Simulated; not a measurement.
# LaNb2N3: a trial structure relaxed, part 2 of 4

The task: take a trial cell of LaNb2N3 to zero force and stress.

DFT PBE, scalar-relativistic, plane waves, PAW. Earlier steps stand in the parts before.

## 3. A loose first relaxation

File input.yaml:

```yaml
crystal:
  lattice:
    - [4.10584945, 0.0, 0.0]
    - [0.0, 4.10584945, 0.0]
    - [0.0, 0.0, 6.44325509]
  atoms:
    - { symbol: La, position: [0.0, 0.0, 0.5] }
    - { symbol: Nb, position: [0.5, 0.5, 0.2473511] }
    - { symbol: Nb, position: [0.5, 0.5, 0.7526489] }
    - { symbol: "N", position: [0.5, 0.5, 0.0] }
    - { symbol: "N", position: [0.0, 0.0, 0.0] }
    - { symbol: "N", position: [0.5, 0.5, 0.5] }
basis:
  ecutwfc: 420
kpoints:
  mp_grid: { grid: [4, 4, 4] }
hamiltonian:
  xc: pbe
scf:
  occupations: { method: gaussian, width: 0.1 }
  lower_state_search: "off"
output:
  forces: true
  stress: true
  eigenvalues: true
  populations: true
magnetization:
  spin_polarized: true
relax:
  adjacent_minimum: "off"
  f_tol: 0.04
  max_steps: 70
  cell: { stress_tol: 0.4 }
```

The run is started by

```bash
$ dft run input.yaml --threads 1 --pin off --max-ram 2560MiB --backend cpu --events-out ev --progress --plain --runs-dir out
```

Log:

```text
Warning: RAYON_NUM_THREADS=1 ignored (pool sized by the plan → 1); use --threads N
La: projections on atomic orbitals take those of the free atom [Kr 4d10] 4f0 5s2 5p6 5d1 6s2, of charge +0.00 (hamiltonian.pseudopotentials.projection_atoms); the dataset's partial waves leave at most 1.9e-5 of an orbital's norm unspanned inside its sphere
band count auto-derived: 35 (N_el = 52.0; filled up to band 26; 32 by the electrons, moments and atoms)
Engine: dft, x86_64-unknown-linux-gnu
Pseudopotentials: kind: paw
Pseudopotential: La, paw, valence charge 11, recommended cutoff 420 eV (normal), La.paw
Pseudopotential: Nb, paw, valence charge 13, recommended cutoff 420 eV (normal), Nb.paw
Pseudopotential: N, paw, valence charge 5, recommended cutoff 420 eV (normal), N.paw
Functional definition: PBE
  parameter kappa = 0.804
  parameter beta = 0.06672455060314922
  exchange = pbe_x(kappa = kappa, mu = beta*pi^2/3)
  correlation = pbe_c(beta = beta)
Crystal: 6 atoms, lattice volume = 108.620 Å³
Basis set: ecut = 420 eV, 2133 PW (Γ), exchange–correlation on 60×60×90 points (8 copies of the dense FFT grid, shifted against one another)
Bands: 35, of which v1, the nominal top of the filled ones, is band 26 counted from 1 (25 counted from 0)
Symmetry: 16 space group operations
Space group: P4/mmm (ITA 123), of the structure as read, at distance tolerance 4.8e-5 Å
k-points: 18 of 64
Non-local potential: La, projectors of the file, l = 0: 3, l = 1: 2, l = 2: 2, l = 3: 3
Non-local potential: Nb, projectors of the file, l = 0: 3, l = 1: 2, l = 2: 2, l = 3: 1
Non-local potential: N, projectors of the file, l = 0: 2, l = 1: 2, l = 2: 1
PAW form: soft (Blöchl's): semilocal exchange-correlation on the pseudo side does not see the compensation charge
PAW one-centre angular grid: La, 590 points (default); XC on 64 Gauss nodes
PAW one-centre angular grid: Nb, 590 points (default); XC on 64 Gauss nodes
PAW one-centre angular grid: N, 110 points (default); XC on 64 Gauss nodes
Initial density: superposition of atomic densities (chi_scale 0.1, normalization cell, long waves kept (reshape's long-wave potential 0.18 eV rms))
Initial wavefunctions: pseudopotential atomic-orbital guess
Functional: x = pbe(κ = 0.804, μ = 0.2195149727645171), c = pbe(β = 0.06672455060314922)
SCF iter   1: F=—  HF=-16504.426364 eV  |F-HF|=—  |Δ(HF+E_count)|=         —  Δρ=1.60e-1 (↑1.60e-1 ↓1.60e-1)  dr2=2.65e2  dr2_m=0.00e0  M=0.000 μB ∫|m|=0.000 μB  β_m=0.30  ethr=3.10e-3  ⟨swp⟩=5.7  Hψ=2436  notcnv=0
preconditioner: auto → Kerker (q_TF=auto, 2.413 Å⁻¹)  [metal: Δε(μ)=0.003 eV  Ē_g=8.482 eV  σ=0.100 eV  W_gap=0.02  n_scr=28 (ndim 8)  ℏωp=20.8 eV  f_vac=0.000  D(μ)=19.37/eV (n_scr^D=342)]
spin=Collinear: Kerker preconditioning applied to the charge; magnetization (m = ρ↑ − ρ↓) channel mixes plain (no charge-response kernel on spin).
SCF iter   2: F=—  HF=-16495.474225 eV  |F-HF|=—  |Δ(HF+E_count)|=    8.95e0  Δρ=6.19e-2 (↑6.19e-2 ↓6.19e-2)  dr2=2.06e1  dr2_m=0.00e0  M=0.000 μB ∫|m|=0.000 μB  β_m=0.27  ethr=3.10e-3  ⟨swp⟩=7.0  Hψ=2125  notcnv=0  defer=3
SCF iter   3: F=—  HF=-16493.298314 eV  |F-HF|=—  |Δ(HF+E_count)|=    2.18e0  Δρ=3.92e-2 (↑3.92e-2 ↓3.92e-2)  dr2=1.17e1  dr2_m=0.00e0  M=0.000 μB ∫|m|=0.000 μB  β_m=0.30  ethr=3.10e-3  ⟨swp⟩=3.4  Hψ=1296  notcnv=0  defer=31
SCF iter   4: F=—  HF=-16492.426963 eV  |F-HF|=—  |Δ(HF+E_count)|=   8.71e-1  Δρ=2.94e-2 (↑2.94e-2 ↓2.94e-2)  dr2=4.24e0  dr2_m=0.00e0  M=0.000 μB ∫|m|=0.000 μB  β_m=0.47  ethr=3.10e-3  ⟨swp⟩=3.1  Hψ=931  notcnv=0  defer=33
SCF iter   5: F=—  HF=-16491.216704 eV  |F-HF|=—  |Δ(HF+E_count)|=    1.21e0  Δρ=1.17e-2 (↑1.17e-2 ↓1.17e-2)  dr2=1.70e0  dr2_m=0.00e0  M=0.000 μB ∫|m|=0.000 μB  β_m=0.51  ethr=3.10e-3  ⟨swp⟩=3.8  Hψ=1388  notcnv=0  defer=36
SCF iter   6: F=—  HF=-16484.878523 eV  |F-HF|=—  |Δ(HF+E_count)|=    6.34e0  Δρ=7.43e-2 (↑7.43e-2 ↓6.63e-2)  dr2=4.10e0  dr2_m=4.44e0  M=8.412 μB ∫|m|=8.412 μB  ethr=3.10e-3  ⟨swp⟩=4.3  Hψ=1756  notcnv=0  defer=35
Mixer restart at iter 6: flushing history
SCF iter   7: F=—  HF=-16490.132144 eV  |F-HF|=—  |Δ(HF+E_count)|=         —  Δρ=3.18e-2 (↑2.34e-2 ↓3.18e-2)  dr2=6.34e-1  dr2_m=7.21e-1  M=4.738 μB ∫|m|=4.796 μB  β_m=0.51  ethr=3.10e-3  ⟨swp⟩=5.4  Hψ=3400  notcnv=0  defer=40
SCF iter   8: F=—  HF=-16490.519744 eV  |F-HF|=—  |Δ(HF+E_count)|=   3.88e-1  Δρ=2.07e-2 (↑1.89e-2 ↓2.07e-2)  dr2=1.51e-1  dr2_m=3.77e-1  M=3.796 μB ∫|m|=3.872 μB  β_m=0.76  ethr=1.22e-3  ⟨swp⟩=3.8  Hψ=2014  notcnv=0  defer=100
SCF iter   9: F=—  HF=-16491.059208 eV  |F-HF|=—  |Δ(HF+E_count)|=   5.39e-1  Δρ=1.63e-2 (↑1.63e-2 ↓1.07e-2)  dr2=1.14e0  dr2_m=6.04e-2  M=2.615 μB ∫|m|=2.684 μB  β_m=0.66  ethr=2.91e-4  ⟨swp⟩=3.4  Hψ=2164  notcnv=0  defer=106
SCF iter  10: F=—  HF=-16491.036055 eV  |F-HF|=—  |Δ(HF+E_count)|=   2.32e-2  Δρ=5.74e-3 (↑5.74e-3 ↓4.83e-3)  dr2=9.33e-2  dr2_m=1.50e-2  M=2.434 μB ∫|m|=2.498 μB  β_m=0.64  ethr=2.91e-4  ⟨swp⟩=3.2  Hψ=2290  notcnv=0  defer=99
SCF iter  11: F=—  HF=-16491.046921 eV  |F-HF|=—  |Δ(HF+E_count)|=   1.09e-2  Δρ=3.49e-3 (↑3.49e-3 ↓3.23e-3)  dr2=1.03e-2  dr2_m=1.05e-2  M=2.293 μB ∫|m|=2.341 μB  β_m=0.82  ethr=1.79e-4  ⟨swp⟩=2.6  Hψ=1748  notcnv=0  defer=91
SCF iter  12: F=—  HF=-16491.078126 eV  |F-HF|=—  |Δ(HF+E_count)|=   3.12e-2  Δρ=3.21e-3 (↑3.21e-3 ↓2.65e-3)  dr2=1.24e-2  dr2_m=7.68e-3  M=2.022 μB ∫|m|=2.065 μB  β_m=0.91  ethr=1.98e-5  ⟨swp⟩=2.2  Hψ=2192  notcnv=0  defer=91
SCF iter  13: F=—  HF=-16491.121676 eV  |F-HF|=—  |Δ(HF+E_count)|=   4.36e-2  Δρ=3.60e-3 (↑2.23e-3 ↓3.60e-3)  dr2=6.89e-3  dr2_m=7.73e-3  M=1.391 μB ∫|m|=1.864 μB  β_m=0.96  ethr=1.98e-5  ⟨swp⟩=2.8  Hψ=2593  notcnv=0  defer=88
SCF iter  14: F=—  HF=-16491.151207 eV  |F-HF|=—  |Δ(HF+E_count)|=   2.95e-2  Δρ=3.12e-3 (↑2.20e-3 ↓3.12e-3)  dr2=1.40e-2  dr2_m=5.92e-3  M=0.864 μB ∫|m|=2.224 μB  β_m=0.72  ethr=1.33e-5  ⟨swp⟩=2.8  Hψ=2548  notcnv=0  defer=79
SCF iter  15: F=—  HF=-16491.171101 eV  |F-HF|=—  |Δ(HF+E_count)|=   1.99e-2  Δρ=2.81e-3 (↑2.13e-3 ↓2.81e-3)  dr2=9.83e-3  dr2_m=4.22e-3  M=0.210 μB ∫|m|=2.851 μB  β_m=0.99  ethr=1.33e-5  ⟨swp⟩=2.5  Hψ=2388  notcnv=0  defer=80
SCF iter  16: F=—  HF=-16491.180602 eV  |F-HF|=—  |Δ(HF+E_count)|=   9.50e-3  Δρ=1.94e-3 (↑1.79e-3 ↓1.94e-3)  dr2=8.86e-3  dr2_m=1.13e-3  M=-0.058 μB ∫|m|=3.206 μB  β_m=0.81  ethr=1.33e-5  ⟨swp⟩=2.6  Hψ=2562  notcnv=0  defer=79
SCF iter  17: F=—  HF=-16491.178546 eV  |F-HF|=—  |Δ(HF+E_count)|=   2.06e-3  Δρ=1.41e-3 (↑1.41e-3 ↓1.23e-3)  dr2=1.95e-3  dr2_m=1.54e-3  M=-0.237 μB ∫|m|=3.428 μB  β_m=0.58  ethr=1.33e-5  ⟨swp⟩=2.0  Hψ=2206  notcnv=0  defer=81
SCF iter  18: F=—  HF=-16491.178682 eV  |F-HF|=—  |Δ(HF+E_count)|=   1.35e-4  Δρ=8.30e-4 (↑8.08e-4 ↓8.30e-4)  dr2=1.80e-4  dr2_m=6.09e-4  M=0.000 μB ∫|m|=3.129 μB  β_m=0.83  ethr=3.75e-6  ⟨swp⟩=2.7  Hψ=2388  notcnv=0  defer=80
SCF iter  19: F=—  HF=-16491.178454 eV  |F-HF|=—  |Δ(HF+E_count)|=   2.27e-4  Δρ=1.25e-3 (↑1.25e-3 ↓1.06e-3)  dr2=3.19e-4  dr2_m=1.29e-3  M=-0.238 μB ∫|m|=3.451 μB  β_m=0.83  ethr=3.45e-7  ⟨swp⟩=3.5  Hψ=3112  notcnv=0  defer=80
SCF iter  20: F=—  HF=-16491.180646 eV  |F-HF|=—  |Δ(HF+E_count)|=   2.19e-3  Δρ=1.80e-4 (↑1.80e-4 ↓1.61e-4)  dr2=9.38e-5  dr2_m=1.79e-5  M=-0.149 μB ∫|m|=3.327 μB  β_m=0.80  ethr=3.45e-7  ⟨swp⟩=3.0  Hψ=2544  notcnv=0  defer=80
SCF iter  21: F=—  HF=-16491.180717 eV  |F-HF|=—  |Δ(HF+E_count)|=   7.10e-5  Δρ=1.49e-4 (↑1.49e-4 ↓1.37e-4)  dr2=2.22e-5  dr2_m=1.88e-5  M=-0.153 μB ∫|m|=3.334 μB  β_m=0.90  ethr=1.80e-7  ⟨swp⟩=1.9  Hψ=1423  notcnv=0  defer=81
SCF iter  22: F=—  HF=-16491.180747 eV  |F-HF|=—  |Δ(HF+E_count)|=   2.97e-5  Δρ=3.97e-5 (↑3.03e-5 ↓3.97e-5)  dr2=2.86e-6  dr2_m=7.87e-7  M=-0.142 μB ∫|m|=3.320 μB  β_m=0.78  ethr=4.26e-8  ⟨swp⟩=2.0  Hψ=2018  notcnv=0  defer=81
SCF iter  23: F=—  HF=-16491.180747 eV  |F-HF|=—  |Δ(HF+E_count)|=   5.06e-7  Δρ=1.07e-5 (↑1.06e-5 ↓1.07e-5)  dr2=1.89e-7  dr2_m=1.00e-7  M=-0.139 μB ∫|m|=3.316 μB  β_m=0.89  ethr=5.50e-9  ⟨swp⟩=2.5  Hψ=2182  notcnv=0  defer=81
iter 24 did not close the SCF: its close was put off for a magnetic moment that had not settled (scf_convergence_deferred on its scf_iter line)
SCF iter  24: F=-16491.180748 eV  HF=-16491.180748 eV  |F-HF|=2.04e-8  |Δ(HF+E_count)|=   2.57e-7  Δρ=4.02e-6 (↑2.91e-6 ↓4.02e-6)  dr2=4.08e-8  dr2_m=8.58e-9  M=-0.140 μB ∫|m|=3.317 μB  β_m=0.95  ethr=1.92e-10  ⟨swp⟩=12.8  Hψ=6942  notcnv=0
iter 25 did not close the SCF: its close was put off until two iterations running show no level that it waits for move by more than its bar (scf_convergence_deferred on its scf_iter line)
SCF iter  25: F=-16491.180748 eV  HF=-16491.180748 eV  |F-HF|=7.75e-9  |Δ(HF+E_count)|=   2.07e-8  Δρ=1.39e-6 (↑1.25e-6 ↓1.39e-6)  dr2=9.13e-9  dr2_m=2.63e-10  M=-0.140 μB ∫|m|=3.317 μB  β_m=0.82  ethr=7.86e-11  ⟨swp⟩=2.6  Hψ=4281  notcnv=0
iter 26 did not close the SCF: its close was put off until two iterations running show no level that it waits for move by more than its bar (scf_convergence_deferred on its scf_iter line)
SCF iter  26: F=-16491.180748 eV  HF=-16491.180748 eV  |F-HF|=1.82e-11  |Δ(HF+E_count)|=   1.49e-9  Δρ=7.50e-7 (↑4.87e-7 ↓7.50e-7)  dr2=4.89e-10  dr2_m=3.11e-10  M=-0.140 μB ∫|m|=3.317 μB  β_m=0.88  ethr=1.75e-11  ⟨swp⟩=1.7  Hψ=3381  notcnv=0
SCF iter  27: F=-16491.180748 eV  HF=-16491.180748 eV  |F-HF|=8.73e-11  |Δ(HF+E_count)|=  4.62e-10  Δρ=2.18e-7 (↑8.57e-8 ↓2.18e-7)  dr2=1.19e-10  dr2_m=1.44e-11  M=-0.140 μB ∫|m|=3.317 μB  ethr=1.00e-12  ⟨swp⟩=1.0  Hψ=3602  notcnv=0
SCF 1 converged in 27 iterations: F = -16491.180748 eV  dr2 = 1.19e-10
relax step   1: F+E_penalty+E_count = -16491.18074755 eV  Δ(F+E_penalty+E_count) = +0.000e0 eV  max|allowed force component| = 1.926e0 eV/Å  Δτ_max = 0.0000 Å  P = +45.645 GPa  Ω = 108.620 Å³  (27 SCF iters, dr2 threshold 1.00e-7 eV, accepted)
[... from here on, the SCF cycles and remarks between the steps are left out ...]
relax step   2: F+E_penalty+E_count = -16495.35246259 eV  Δ(F+E_penalty+E_count) = -4.172e0 eV  max|allowed force component| = 1.579e0 eV/Å  Δτ_max = 0.0115 Å  P = +30.424 GPa  Ω = 113.292 Å³  energy of the carried Pulay correction = -7.189e-3 eV  (11 SCF iters, dr2 threshold 6.00e-7 eV, accepted)
relax step   3: F+E_penalty+E_count = -16498.27506687 eV  Δ(F+E_penalty+E_count) = -2.923e0 eV  max|allowed force component| = 6.697e-1 eV/Å  Δτ_max = 0.0174 Å  P = +16.651 GPa  Ω = 116.931 Å³  energy of the carried Pulay correction = -1.258e-2 eV  (11 SCF iters, dr2 threshold 6.00e-7 eV, accepted)
relax step   4: F+E_penalty+E_count = -16500.17897881 eV  Δ(F+E_penalty+E_count) = -1.904e0 eV  max|allowed force component| = 5.251e-1 eV/Å  Δτ_max = 0.0146 Å  P = +6.471 GPa  Ω = 117.675 Å³  energy of the carried Pulay correction = -1.367e-2 eV  (11 SCF iters, dr2 threshold 6.00e-7 eV, accepted)
relax step   5: F+E_penalty+E_count = -16501.45458381 eV  Δ(F+E_penalty+E_count) = -1.276e0 eV  max|allowed force component| = 5.245e-1 eV/Å  Δτ_max = 0.0169 Å  P = +1.049 GPa  Ω = 110.721 Å³  energy of the carried Pulay correction = -3.271e-3 eV  (13 SCF iters, dr2 threshold 6.00e-7 eV, accepted)
relax step   6: F+E_penalty+E_count = -16501.84740350 eV  Δ(F+E_penalty+E_count) = -3.928e-1 eV  max|allowed force component| = 3.834e-1 eV/Å  Δτ_max = 0.0139 Å  P = +2.799 GPa  Ω = 101.438 Å³  energy of the carried Pulay correction = +1.168e-2 eV  (14 SCF iters, dr2 threshold 6.00e-7 eV, accepted)
relax step   7: F+E_penalty+E_count = -16501.87741123 eV  Δ(F+E_penalty+E_count) = -3.001e-2 eV  max|allowed force component| = 2.072e-1 eV/Å  Δτ_max = 0.0257 Å  P = -0.095 GPa  Ω = 103.413 Å³  energy of the carried Pulay correction = +8.387e-3 eV  (13 SCF iters, dr2 threshold 6.00e-7 eV, accepted)
relax step   8: F+E_penalty+E_count = -16501.88078184 eV  Δ(F+E_penalty+E_count) = -3.371e-3 eV  max|allowed force component| = 1.196e-1 eV/Å  Δτ_max = 0.0075 Å  P = -0.301 GPa  Ω = 102.809 Å³  energy of the carried Pulay correction = +9.387e-3 eV  (11 SCF iters, dr2 threshold 6.00e-7 eV, accepted)
relax step   9: F+E_penalty+E_count = -16501.88159197 eV  Δ(F+E_penalty+E_count) = -8.101e-4 eV  max|allowed force component| = 5.601e-3 eV/Å  Δτ_max = 0.0024 Å  P = -0.019 GPa  Ω = 102.819 Å³  energy of the carried Pulay correction = +9.370e-3 eV  (8 SCF iters, dr2 threshold 6.00e-7 eV, accepted)
relax step  10: F+E_penalty+E_count = -16502.07030826 eV  Δ(F+E_penalty+E_count) = -1.887e-1 eV  max|allowed force component| = 1.042e-1 eV/Å  Δτ_max = 0.0000 Å  P = +1.702 GPa  Ω = 102.819 Å³  stress off target by 4.89e0 GPa  SCF on the basis re-selected at this cell (its energy is not comparable with the rows above)  (9 SCF iters)
relax step  11: F+E_penalty+E_count = -16502.08451302 eV  Δ(F+E_penalty+E_count) = -1.420e-2 eV  max|allowed force component| = 7.615e-4 eV/Å  Δτ_max = 0.0043 Å  P = +0.188 GPa  Ω = 103.371 Å³  energy of the carried Pulay correction = -9.729e-4 eV  (10 SCF iters, dr2 threshold 6.00e-7 eV, accepted)
relax step  12: F+E_penalty+E_count = -16502.08476389 eV  Δ(F+E_penalty+E_count) = -2.509e-4 eV  max|allowed force component| = 2.501e-2 eV/Å  Δτ_max = 0.0011 Å  P = -0.133 GPa  Ω = 103.483 Å³  energy of the carried Pulay correction = -1.174e-3 eV  (9 SCF iters, dr2 threshold 6.00e-7 eV, accepted)
relax step  13: F+E_penalty+E_count = -16502.08599906 eV  Δ(F+E_penalty+E_count) = -1.235e-3 eV  max|allowed force component| = 2.439e-2 eV/Å  Δτ_max = 0.0000 Å  P = -0.113 GPa  Ω = 103.483 Å³  stress off target by 1.18e-1 GPa  SCF on the basis re-selected at this cell (its energy is not comparable with the rows above)  (5 SCF iters)
basis re-selected at this cell: Δ(F+E_penalty+E_count) = -1.235e-3 eV, ΔP = +0.020 GPa vs the last step (what re-selecting the basis moved, of the pressure what is left beyond the Pulay correction that the steps carried, after the strain that the cell walked since its last selection, with what the two solves' SCF thresholds leave and, on support functions, any second-order correction that the steps lacked; it is no measure of the basis error at this ecutwfc). This SCF's stress stands 1.18e-1 GPa from its target on what of the cell is left free (relax.cell.stress_tol is 4.00e-1 GPa) and its largest allowed force component is 2.44e-2 eV/Å (relax.f_tol is 4.00e-2 eV/Å): within both
SCF converged after 5 iterations
Magnetization: 0.7993 μB (26.3997 up, 25.6003 down)
Absolute magnetization: 1.4828 μB (∫|ρ↑−ρ↓|, with the PAW one-centre terms)
Spin contamination: 0.2850 ħ² per cell (⟨S²⟩ above its minimum at these occupations)
Per-site moments (μB) at R_I (Å): [(-0.0018341977942576769, 1.044656070344608), (-0.04754360402485883, 0.7713212378572495), (-0.047543604024859035, 0.7713212378572504), (0.05290661127832509, 0.7713212378572495), (0.9734957881968483, 1.044656070344608), (0.021112048258851303, 0.8926072903909653)]
Free energy (F): -16502.085999 eV
Harris-Foulkes:  -16502.085999 eV  (|F-HF|=7.53e-10)
Internal energy: -16502.060936 eV  (E = F + TS)
E sigma→0 (E₀):  -16502.073467 eV
Entropy (-TS):   -0.025063 eV (-4.177 meV/atom)
Fermi energy:    11.381478 eV
--- Per-component energies (eV) ---
  E_band       = -298.734272
  E_kinetic    = 1353.806547
  E_local      = -2791.501393  (includes V_loc(G=0)·N_el)
  E_nonlocal   = 475.144025
  E_hartree    = 894.677485
  E_xc         = -663.655153
  E_vxc        = -792.970333  (∫ρ·V_xc dr)
  E_paw        = -11942.393948  (= ΣΔE_a)
  E_vpaw       = -332.568084  (= ΣTr[D̂ρ^β])
  E_aug_tail   = 0.000276  (compensation charges beyond the density's cutoff)
  E_ewald      = -3828.138775
  E_smearing   = -0.025063  (= −TS)
  E_closure    = -0.000000  (closes the sum)
  Σ components = -16502.085999   (vs F -16502.085999, Δ=0.00e0)
--- Forces (eV/Å), atoms counted from 1 ---
  atom   1  La    -0.00000000     0.00000000     0.00000000
  atom   2  Nb     0.00000000     0.00000000    -0.02438510
  atom   3  Nb     0.00000000     0.00000000     0.02438510
  atom   4  N      0.00000000     0.00000000     0.00000000
  atom   5  N     -0.00000000     0.00000000     0.00000000
  atom   6  N      0.00000000     0.00000000     0.00000000
  max |Σ_I F_I| component: 2.68e-29 eV/Å
--- Stress (GPa, compression-positive) ---
       -0.111172       0.000000       0.000000
        0.000000      -0.111172       0.000000
        0.000000       0.000000      -0.117672
  P = ⅓ Tr σ = -0.1133 GPa (-1.133 kbar)
--- Band table (eV; the first three rows and the last of 36) ---
  k-point 0 ↑: bands = ["-43.9822", "-43.9801", "-20.5404", "-20.2530", "-20.0333", "-19.9385", "-19.9385", "-19.9308", "-19.9308", "-4.2429", "-3.6747", "-3.6747", "-3.5338", "-2.3560", "-0.4657", "5.7930", "7.4746", "7.4746", "7.9457", "8.7504", "9.3056", "9.3056", "9.5031", "9.6566", "10.2796", "11.3339", "11.3339", "11.7610", "11.7610", "12.3335", "12.5718", "12.8021", "12.8897", "14.5679", "14.5679"]
[... 3 lines left out ...]
--- Relaxed structure (11 steps of the walk, 11 accepted, 2 SCFs on fresh bases) ---
  F+E_penalty+E_count = -16502.08599906 eV   max|allowed force component| = 2.439e-2 eV/Å   (the final SCF, on the basis selected at the relaxed cell)
  cell:  # Å, volume = 103.4831 Å³
    - [3.581495230779943, 8.493765250440902e-34, 0.0]
    - [8.493765250440902e-34, 3.5814952307799435, 0.0]
    - [0.0, 0.0, 8.067532258173166]
  atoms:
    - { symbol: La, position: [-8.140200816539884e-35, -1.0163942270214583e-34, 0.5] }
    - { symbol: Nb, position: [0.5000000000000001, 0.5, 0.23177715411529626] }
    - { symbol: Nb, position: [0.5000000000000001, 0.5, 0.7682228458847035] }
    - { symbol: N, position: [0.5000000000000001, 0.5, 0.0] }
    - { symbol: N, position: [-5.192081145917907e-34, -7.733849259916903e-36, 0.0] }
    - { symbol: N, position: [0.5000000000000001, 0.5, 0.5] }
--- Löwdin populations: 6 sites ---
  site symbol       q [e]    m [muB]
     0     La     10.9423    -0.0021
     1     Nb     12.2968    -0.1776
     2     Nb     12.2968    -0.1776
     3      N      5.3194     0.0344
     4      N      5.3661     1.1070
     5      N      5.5861     0.0224
  spilling = 0.003700 (of n_electrons = 52.000000)
```

Wall time 86 s (1 thread of Intel Xeon 6975P-C (Granite Rapids), shared host); peak memory 0.51 GiB.

Step by step:

| step | E - E(step 1) (eV/cell) | largest force component (eV/Å) | pressure (GPa) | volume (Å³) |
| --- | --- | --- | --- | --- |
| 1 | 0.0000 | 1.9259 | 45.65 | 108.62 |
| 2 | -4.1717 | 1.5794 | 30.42 | 113.29 |
| 3 | -7.0943 | 0.6697 | 16.65 | 116.93 |
| 4 | -8.9982 | 0.5251 | 6.47 | 117.67 |
| 5 | -10.2738 | 0.5245 | 1.05 | 110.72 |
| 6 | -10.6667 | 0.3834 | 2.80 | 101.44 |
| 7 | -10.6967 | 0.2072 | -0.10 | 103.41 |
| 8 | -10.7000 | 0.1196 | -0.30 | 102.81 |
| 9 | -10.7008 | 0.0056 | -0.02 | 102.82 |
| 10 | -10.8896 | 0.1042 | 1.70 | 102.82 |
| 11 | -10.9038 | 0.0008 | 0.19 | 103.37 |
| 12 | -10.9040 | 0.0250 | -0.13 | 103.48 |
| 13 | -10.9053 | 0.0244 | -0.11 | 103.48 |

Step 1 is the start. Steps 10, 13 each repeat the geometry before them on a plane-wave basis chosen anew, so the energy can jump there without any move.

|  | before | after | change |
| --- | --- | --- | --- |
| a (Å) | 4.106 | 3.581 | -12.8 % |
| b (Å) | 4.106 | 3.581 | -12.8 % |
| c (Å) | 6.443 | 8.068 | +25.2 % |
| volume (Å³/atom) | 18.10 | 17.25 | -4.7 % |
| shortest distance (Å) | 1.594 | 1.870 | +17.3 % |
| space group (0.01 Å) | P4/mmm | P4/mmm | same |

Forces and stress were held to the start's 16 operations: a distortion of lower symmetry was not tested.

By site:

```
atom  moment in the atom's sphere (μB)  Löwdin electrons
 La1                              0.00             10.94
 Nb2                             -0.05             12.30
 Nb3                             -0.05             12.30
  N4                              0.05              5.32
  N5                              0.97              5.37
  N6                              0.02              5.59
```

The Löwdin counts miss 0.19 of the 52 electrons, which the atomic orbitals do not span, so they are no charges.

[end of part 2 of 4]
